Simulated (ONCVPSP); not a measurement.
**Pseudopotential generation for O: ONCV, PBE**

Task: generate the file, and judge it by its errors in other configurations, its logarithmic derivatives, its ghosts and its cutoff.

The numbers are computed with ONCVPSP 4.0.1 (PBE, scalar-relativistic, spin-unpolarised reference atom).

## Step 1: The design

Typed settings, in words:

| Quantity | Value |
| --- | --- |
| element | oxygen (O, Z = 8) |
| type | optimised norm-conserving Vanderbilt (ONCV) |
| frozen core | [He] |
| valence charge | 6 |
| reference configuration | 2s2 2p3 (charge +1) |
| partial waves | 2s: rc 0.85 bohr, ncon 4, nbas 7, qcut 9.4 1/bohr, 3 projectors, debl 1.7 Ha; 2p: rc 1.35 bohr, ncon 3, nbas 7, qcut 8.3 1/bohr, 2 projectors, debl 3.9 Ha; d scattering state at 0.1 Ha: rc 1.25 bohr, ncon 4, nbas 8, qcut 8.3 1/bohr, 2 projectors, debl 1.1 Ha |
| local potential | polynomial inside 0.75 bohr (lpopt 5, dvloc0 4 Ha) |
| core correction | polynomial model core, fcfact 0.25 |

## Step 2: The generation run

O.dat reads:

```
# ATOM AND REFERENCE CONFIGURATION
# atsym  z   nc   nv     iexc    psfile
  O 8.00    1    2        4      upf
#
#   n    l    f
    1    0    2.00
    2    0    2.00
    2    1    3.00
#
# PSEUDOPOTENTIAL AND OPTIMIZATION
# lmax
    2
#
#   l,   rc,      ep,       ncon, nbas, qcut
    0    0.85    0.00    4    7    9.40
    1    1.35    0.00    3    7    8.30
    2    1.25    0.10    4    8    8.30
#
# LOCAL POTENTIAL
# lloc, lpopt,  rc(5),   dvloc0
    4    5    0.75    4.00
#
# VANDERBILT-KLEINMAN-BYLANDER PROJECTORs
# l, nproj, debl
    0    3    1.70
    1    2    3.90
    2    2    1.10
#
# MODEL CORE CHARGE
# icmod, fcfact, rcfact
    1    0.25    0.00
#
# LOG DERIVATIVE ANALYSIS
# epsh1, epsh2, depsh
   -3.00    5.00    0.02
#
# OUTPUT GRID
# rlmax, drl
    6.00    0.01
#
# TEST CONFIGURATIONS
# ncnf
    4
# nvcnf
#   n    l    f
    2
    2    0    2.00
    2    1    4.00
#
    2
    2    0    2.00
    2    1    2.00
#
    2
    2    0    2.00
    2    1    1.00
#
    2
    2    0    1.00
    2    1    5.00
#
```

Launch:

```sh
$ oncvpsp.x < O.dat > O.out
```

The output, O.out (without the consistency checks and plot data):

```text
ONCVPSP  (Optimized Norm-Conservinng Vanderbilt PSeudopotential)
scalar-relativistic version 4.0.1

#   n    l    f        energy (Ha)
    1    0    2.00    -1.9608191E+01
    2    0    2.00    -1.4576146E+00
    2    1    3.00    -8.9851879E-01

Reference configufation results
  iterations    21
  all-electron total energy (Ha)   -7.43980121D+01

Begin loop to  construct optimized pseudo wave functions
and semi-local pseudopoentials for all angular momenta

   Wellstate for l =  0  n =  3
     eigenvalue =   0.2424
     asymptotic potential =   0.7424
     half-point radius =  2.5418

   Wellstate for l =  0  n =  4
     eigenvalue =   1.9424
     asymptotic potential =   2.4424
     half-point radius =  2.7732

Calculating optimized projector #   1

 for l=   0

    Fraction of norm inside rc  0.349322
    Optimizing pswf for qcut=   9.38 a_B^-1,  ecut=  43.96 Ha
    Residual kinetic energy error=  5.04D-04 Ha

    Energy error per electron        Cutoff
         Ha          eV             Ha
         0.01000     0.27211       28.39
         0.00100     0.02721       40.27
         0.00010     0.00272      116.79
         0.00001     0.00027      163.87

Calculating optimized projector #   2

 for l=   0

    Fraction of norm inside rc  0.067409
    Optimizing pswf for qcut=   9.38 a_B^-1,  ecut=  43.96 Ha
    Residual kinetic energy error=  1.47D-04 Ha

    Energy error per electron        Cutoff
         Ha          eV             Ha
         0.01000     0.27211       21.44
         0.00100     0.02721       34.69
         0.00010     0.00272       46.41
         0.00001     0.00027      152.71

Calculating optimized projector #   3

 for l=   0

    Fraction of norm inside rc  0.049132
    Optimizing pswf for qcut=   9.38 a_B^-1,  ecut=  43.96 Ha
    Residual kinetic energy error=  2.01D-04 Ha

    Energy error per electron        Cutoff
         Ha          eV             Ha
         0.01000     0.27211       22.54
         0.00100     0.02721       35.81
         0.00010     0.00272       56.30
         0.00001     0.00027      137.16

   Wellstate for l =  1  n =  5
     eigenvalue =   3.0015
     asymptotic potential =   3.5015
     half-point radius =  3.4691

Calculating optimized projector #   1

 for l=   1

    Fraction of norm inside rc  0.721759
    Optimizing pswf for qcut=   8.30 a_B^-1,  ecut=  34.45 Ha
    Residual kinetic energy error=  4.95D-05 Ha

    Energy error per electron        Cutoff
         Ha          eV             Ha
         0.01000     0.27211       22.30
         0.00100     0.02721       28.08
         0.00010     0.00272       33.02
         0.00001     0.00027       90.39

Calculating optimized projector #   2

 for l=   1

    Fraction of norm inside rc  0.070363
    Optimizing pswf for qcut=   8.30 a_B^-1,  ecut=  34.45 Ha
    Residual kinetic energy error=  3.00D-04 Ha

    Energy error per electron        Cutoff
         Ha          eV             Ha
         0.01000     0.27211       24.03
         0.00100     0.02721       31.00
         0.00010     0.00272       50.47
         0.00001     0.00027      122.33

   Wellstate for l =  2  n =  3
     eigenvalue =   0.1000
     asymptotic potential =   0.6000
     half-point radius =  5.7004

   Wellstate for l =  2  n =  4
     eigenvalue =   1.2000
     asymptotic potential =   1.7000
     half-point radius =  3.7783

Calculating optimized projector #   1

 for l=   2

    Fraction of norm inside rc  0.012021
    Optimizing pswf for qcut=   8.30 a_B^-1,  ecut=  34.46 Ha
    Residual kinetic energy error=  1.31D-06 Ha

    Energy error per electron        Cutoff
         Ha          eV             Ha
         0.01000     0.27211        3.46
         0.00100     0.02721        9.87
         0.00010     0.00272       19.11
         0.00001     0.00027       27.60

Calculating optimized projector #   2

 for l=   2

    Fraction of norm inside rc  0.072426
    Optimizing pswf for qcut=   8.30 a_B^-1,  ecut=  34.46 Ha
    Residual kinetic energy error=  1.63D-05 Ha

    Energy error per electron        Cutoff
         Ha          eV             Ha
         0.01000     0.27211       10.46
         0.00100     0.02721       19.82
         0.00010     0.00272       28.65
         0.00001     0.00027       36.05

Construct Vanderbilt / Kleinmman-Bylander projectors

B matrix Hermiticity error, ll=   0
   1   2    9.2819E-05
   1   3   -1.8517E-04
   2   3    4.7273E-05

  Orthonormal projector coefficients -2.2129E+02  1.0378E+01  7.8794E-01

B matrix Hermiticity error, ll=   1
   1   2    1.2869E-04

  Orthonormal projector coefficients -3.9253E+00 -1.1224E+00

B matrix Hermiticity error, ll=   2
   1   2    4.5122E-06

  Orthonormal projector coefficients -4.1639E+00 -7.1586E-01

Model core correction analysis
  based on d2Exc/dn_idn_j

d2excae - all-electron derivatives

   -5.403196D-02   -4.684123D-02
   -4.718701D-02   -4.626815D-02

d2excps - pseudofunction derivatives with no core correction

   -5.203065D-02   -4.971909D-02
   -5.006263D-02   -4.862142D-02

rms 2nd derivative error    2.554134E-03

Polynomial model core charge

d2excps - pseudofunction derivatives with core correction

   -5.184359D-02   -4.951373D-02
   -4.985773D-02   -4.846160D-02

rms 2nd derivative error    2.443112E-03

Pseudoatom total energy  -15.114835

Diagnostic tests using Vanderbilt-Kleinman-Bylander pseudopotentials
  1 or more projectors used as specified by nproj input data

   l    rcore       rmatch      e in        delta e   norm test  slope test

   0   0.8532584   0.8791652  -1.4576146  -0.0000199   1.0000524   1.0002911
   0   0.8532584   0.8791652   0.2423853   0.0000205   1.0001992   1.0001992
   0   0.8532584   0.8791652   1.9423853   0.0000298   1.0002735   1.0002735

   1   1.3524621   1.3935258  -0.8985188  -0.0000443   1.0000155   0.9999722
   1   1.3524621   1.3935258   3.0014812  -0.0001582   1.0001378   1.0001378

   2   1.2512710   1.2892623   0.1000000   0.0000158   1.0000542   1.0000542
   2   1.2512710   1.2892623   1.2000000   0.0000288   1.0000817   1.0000817

 Testing for bound ghosts
   n   l    E NL Schr. Eq   E Basis Diag.   E Cutoff

       0                      -60.120940    357.97  WARNING - GHOST(-)
   1   0       -1.457635       -1.415066    357.97

   2   1       -0.898563       -0.896270    121.39

   3   2       -0.066367        0.425291    217.87

 Testing for highly-localized positive-energy ghosts
       l    <radius>/rc     E Basis Diag.   E Cutoff

       0        0.958145       94.219050    357.97  WARNING - GHOST(+)

Test configuration 0

   n   l     f        eae           eps        diff
   1   0  2.0000  -19.60819054
   2   0  2.0000   -1.45761465   -1.45763459   -1.99D-05
   2   1  3.0000   -0.89851879   -0.89856313   -4.43D-05

    Total energies and differences
      AE_ref= -7.43980121D+01  AE_tst= -7.43980121D+01  dif=  0.00D+00
      PS_ref= -1.51148346D+01  PS_tst= -1.51148346D+01  dif= -1.07D-14
      PSP excitation error=  1.07D-14

Test configuration 1

   n   l     f        eae           eps        diff
   1   0  2.0000  -18.91476935
   2   0  2.0000   -0.88057190   -0.87954467    1.03D-03
   2   1  4.0000   -0.33186936   -0.33309337   -1.22D-03

    Total energies and differences
      AE_ref= -7.43980121D+01  AE_tst= -7.50018258D+01  dif= -6.04D-01
      PS_ref= -1.51148346D+01  PS_tst= -1.57196968D+01  dif= -6.05D-01
      PSP excitation error=  1.05D-03

Test configuration 2

   n   l     f        eae           eps        diff
   1   0  2.0000  -20.49678569
   2   0  2.0000   -2.14418580   -2.14182702    2.36D-03
   2   1  2.0000   -1.58911092   -1.58065257    8.46D-03

    Total energies and differences
      AE_ref= -7.43980121D+01  AE_tst= -7.31637494D+01  dif=  1.23D+00
      PS_ref= -1.51148346D+01  PS_tst= -1.38839256D+01  dif=  1.23D+00
      PSP excitation error=  3.35D-03

Test configuration 3

   n   l     f        eae           eps        diff
   1   0  2.0000  -21.56493167
   2   0  2.0000   -2.92121457   -2.90904093    1.22D-02
   2   1  1.0000   -2.38713604   -2.35641706    3.07D-02

    Total energies and differences
      AE_ref= -7.43980121D+01  AE_tst= -7.11841145D+01  dif=  3.21D+00
      PS_ref= -1.51148346D+01  PS_tst= -1.19223689D+01  dif=  3.19D+00
      PSP excitation error=  2.14D-02

Test configuration 4

   n   l     f        eae           eps        diff
   1   0  2.0000  -18.94122740
   2   0  1.0000   -0.89742521   -0.89657348    8.52D-04
   2   1  5.0000   -0.34733384   -0.34936796   -2.03D-03

    Total energies and differences
      AE_ref= -7.43980121D+01  AE_tst= -7.44524220D+01  dif= -5.44D-02
      PS_ref= -1.51148346D+01  PS_tst= -1.51728546D+01  dif= -5.80D-02
      PSP excitation error=  3.61D-03
```

Wall time 3.9 s (1 thread, shared host).

Partial waves on a coarse radial grid (AE all-electron, PS pseudo):

```
r (bohr)    2s AE   2s PS   2p AE   2p PS
   0.068  -0.4037  0.0572  0.0595  0.0218
   0.135  -0.4130  0.1218  0.1828  0.0835
   0.202  -0.2490  0.2003  0.3241  0.1791
   0.270  -0.0192  0.2957  0.4622  0.3010
   0.338   0.2161  0.4047  0.5838  0.4362
   0.405   0.4258  0.5206  0.6833  0.5703
   0.473   0.6047  0.6402  0.7638  0.6962
   0.540   0.7444  0.7517  0.8237  0.8012
   0.608   0.8506  0.8488  0.8664  0.8831
   0.675   0.9229  0.9210  0.8925  0.9368
   0.742   0.9677  0.9672  0.9050  0.9648
   0.810   0.9895  0.9894  0.9060  0.9698
   0.878   0.9921  0.9920  0.8976  0.9561
   0.945   0.9798  0.9797  0.8818  0.9293
   1.013   0.9557  0.9557  0.8599  0.8937
   1.080   0.9235  0.9234  0.8339  0.8548
   1.148   0.8846  0.8845  0.8043  0.8146
   1.215   0.8421  0.8421  0.7728  0.7764
   1.283   0.7965  0.7964  0.7394  0.7399
   1.350   0.7502  0.7502  0.7055  0.7055
   1.418   0.7030  0.7030  0.6709  0.6709
   1.485   0.6570  0.6569  0.6369  0.6369
   1.553   0.6113  0.6113  0.6028  0.6028
   1.620   0.5679  0.5679  0.5699  0.5699
   1.688   0.5256  0.5256  0.5375  0.5375
   1.755   0.4860  0.4860  0.5065  0.5065
```

Densities times 4π (e/bohr³); a dash where the program caps the true core:

```
r (bohr)  pseudo valence  true core  model core
   0.068           1.722          –       55.23
   0.202           4.323          –       43.34
   0.338           7.863      20.82       16.96
   0.473           10.16      2.885       2.885
   0.608           10.23     0.4168      0.4168
   0.742           8.471    0.06272     0.06272
   0.878           6.111   0.009379    0.009379
   1.013           4.116   0.001447    0.001447
   1.148           2.698  0.0002265   0.0002265
   1.283           1.768  3.586e-05   3.586e-05
   1.418           1.163   5.81e-06    5.81e-06
   1.553           0.762  8.888e-07   8.888e-07
   1.688          0.4981  1.953e-07   1.953e-07
```

## Step 3: Transferability, from the output's test configurations

Excitation and ionisation energies from 2s2 2p3, with the error of the potential.

```tsv
valence configuration	charge	ΔE all-electron (eV)	error AE − PS (meV)
2s2 2p4	0	-16.431	+29
2s2 2p2	+2	33.586	+91
2s2 2p1	+3	87.454	+582
2s1 2p5	0	-1.481	+98
```

## Step 4: Does it scatter like the atom?

Taken from the files of the generation run. The phase is arctan(r·R′/R) of the radial function R, unwrapped, with energies in Ha. A pole is an energy at which the radial function vanishes at the test radius. The pseudo phase is shifted by a multiple of π to meet the all-electron one at the reference energy. Levels narrower than the energy grid can be missing from the poles. The last column is the largest difference on the grid between −0.5 and +0.5 Ha.

| channel | radius (bohr) | reference (Ha) | poles AE | poles PS | window around the reference with phases within 0.05 rad (Ha) | largest difference near zero (rad) |
| --- | --- | --- | --- | --- | --- | --- |
| s | 0.86 | -1.46 | none | none | the whole range | 0.000 |
| p | 1.37 | -0.90 | 0.12 | 0.12 | the whole range | 0.000 |
| d | 1.27 | 0.10 | none | none | the whole range | 0.000 |

Phases (rad) along the scan:

```
E (Ha)    p AE    p PS    d AE    d PS
 -2.98   0.972   0.973   1.168   1.168
 -2.54   0.819   0.820   1.135   1.135
 -2.10   0.530   0.531   1.093   1.093
 -1.66  -0.043  -0.043   1.041   1.041
 -1.22  -0.762  -0.762   0.974   0.974
 -0.78  -1.197  -1.197   0.882   0.882
 -0.34  -1.423  -1.423   0.756   0.756
  0.10  -1.565  -1.565   0.574   0.574
  0.54  -1.673  -1.673   0.312   0.312
  0.98  -1.773  -1.773  -0.035  -0.035
  1.42  -1.885  -1.885  -0.411  -0.411
  1.86  -2.034  -2.033  -0.727  -0.727
  2.30  -2.267  -2.266  -0.956  -0.956
  2.74  -2.676  -2.676  -1.115  -1.115
  3.18  -3.295  -3.295  -1.228  -1.228
  3.62  -3.824  -3.824  -1.312  -1.312
  4.06  -4.127  -4.125  -1.377  -1.377
  4.50  -4.297  -4.295  -1.429  -1.429
  4.94  -4.403  -4.401  -1.472  -1.472
```

## Step 5: Plane-wave cutoff and ghosts

From the same output: the cutoffs (Ha) at which the residual kinetic energy of the hardest occupied pseudo-wave falls to 1 and 0.1 mHa per electron are 40 Ha and 117 Ha.

The program's own ghost test: GHOST(-) flagged for s at -1636.0 eV; GHOST(+) flagged for s at 2563.8 eV.

Cutoff (Ha) at which the first wave of each channel reaches a given error (Ha per electron):

```
  error      s     p     d
1.0e-02   28.4  22.3   3.5
3.2e-03   34.5  25.4   6.1
1.0e-03   40.3  28.1   9.9
3.2e-04   48.6  30.4  14.4
1.0e-04  116.8  33.0  19.1
3.2e-05  147.5  42.3  23.6
1.0e-05  163.9  90.4  27.6
```

## Step 6: What came out

| quantity | value |
| --- | --- |
| cutoffs for 1 and 0.1 mHa per electron, occupied waves | 40 Ha and 117 Ha |
| bound ghosts | s at -1635.97 eV |
| GHOST(+) flags | s at 2564 eV |
| largest test error (AE − PS) | +582 meV, for 2s2 2p1 |
| largest phase difference near zero energy, channels read | 0.000 rad |
| rms error of d²Exc/dn², without and with the model core | 2.55 and 2.44 mHa |

In words: It has a bound ghost (s), a state that the atom doesn't have, and that rules the file out. By total energies transferability is poor: the largest error is 582 meV on 87.5 eV, for 2s2 2p1. That test lies far up in energy; among those under 40 eV, nearer to bonding, the largest error is 98 meV. By its cutoff, 40 Ha for the looser tolerance, it is hard. The tighter tolerance needs 117 Ha, and converged work needs a cutoff nearer that. At the looser tolerance the 2s wave is the slowest; 2p needs 28 Ha. Near zero energy the phases of the channels with partial waves agree within 0.001 rad. The program also flags highly localised states, GHOST(+) (s).
